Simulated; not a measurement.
# YHSe: the cost of one run

Computed with an electronic-structure code (DFT PBE, scalar-relativistic, plane waves, PAW, unless a step's input says otherwise).

### 1 The structure to begin with

The structure is hexagonal, space group P6_3/mmc (No. 194). The conventional cell has a = 4.115 Å, b = 4.115 Å, c = 6.867 Å, α = 90.00°, β = 90.00°, γ = 120.00°. Y (site symmetry -3m) has 6 H at 2.93 Å and 6 Se at 2.93 Å as nearest neighbours. Around H (site symmetry -6m2) lie 3 Se at 2.38 Å and 6 Y at 2.93 Å. Se (site symmetry -6m2) is surrounded by 3 H at 2.38 Å and 6 Y at 2.93 Å.

Coordinates:

```cif
data_structure
_symmetry_space_group_name_H-M 'P 1'
_symmetry_Int_Tables_number 1
_cell_length_a 4.1145
_cell_length_b 4.1145
_cell_length_c 6.8665
_cell_angle_alpha 90.000
_cell_angle_beta 90.000
_cell_angle_gamma 120.000
_cell_volume 100.67
loop_
_atom_site_label
_atom_site_type_symbol
_atom_site_fract_x
_atom_site_fract_y
_atom_site_fract_z
_atom_site_occupancy
Y1 Y 0.00000 0.00000 0.00000 1
Y2 Y 0.00000 0.00000 0.50000 1
H1 H 0.33333 0.66667 0.75000 1
H2 H 0.66667 0.33333 0.25000 1
Se1 Se 0.33333 0.66667 0.25000 1
Se2 Se 0.66667 0.33333 0.75000 1
```

This is candidate A: EuAgBi type (P6_3/mmc, No. 194).

(A quick probe on a coarse mesh, which set the mesh and smearing, is not shown.)

### 3 The relaxation (candidate A)

The input, input.yaml:

```yaml
crystal:
  lattice:
    - [4.1145029496, 0.0, 0.0]
    - [-2.0572514748, 3.5632640783, 0.0]
    - [0.0, 0.0, 6.8665013942]
  atoms:
    - { symbol: "Y", position: [0.0, 0.0, 0.0] }
    - { symbol: "Y", position: [0.0, 0.0, 0.5] }
    - { symbol: H, position: [0.3333333333, 0.6666666667, 0.75] }
    - { symbol: H, position: [0.6666666667, 0.3333333333, 0.25] }
    - { symbol: Se, position: [0.3333333333, 0.6666666667, 0.25] }
    - { symbol: Se, position: [0.6666666667, 0.3333333333, 0.75] }
basis:
  ecutwfc: 420
kpoints:
  mp_grid: { grid: [12, 12, 6] }
hamiltonian:
  xc: pbe
scf:
  occupations: { method: gaussian, width: 0.1 }
output:
  forces: true
  stress: true
  eigenvalues: true
relax:
  adjacent_minimum: "off"
  f_tol: 0.01
  max_steps: 80
  cell: { stress_tol: 0.05 }
```

The run is started by

```bash
$ dft run input.yaml --threads 1 --pin off --max-ram 2560MiB --backend cpu --events-out ev --progress --plain --runs-dir out
```

What time and memory should one allow on 1 thread of Arm Neoverse V2, shared host?

About 72 s, with a peak of 0.5 GiB.
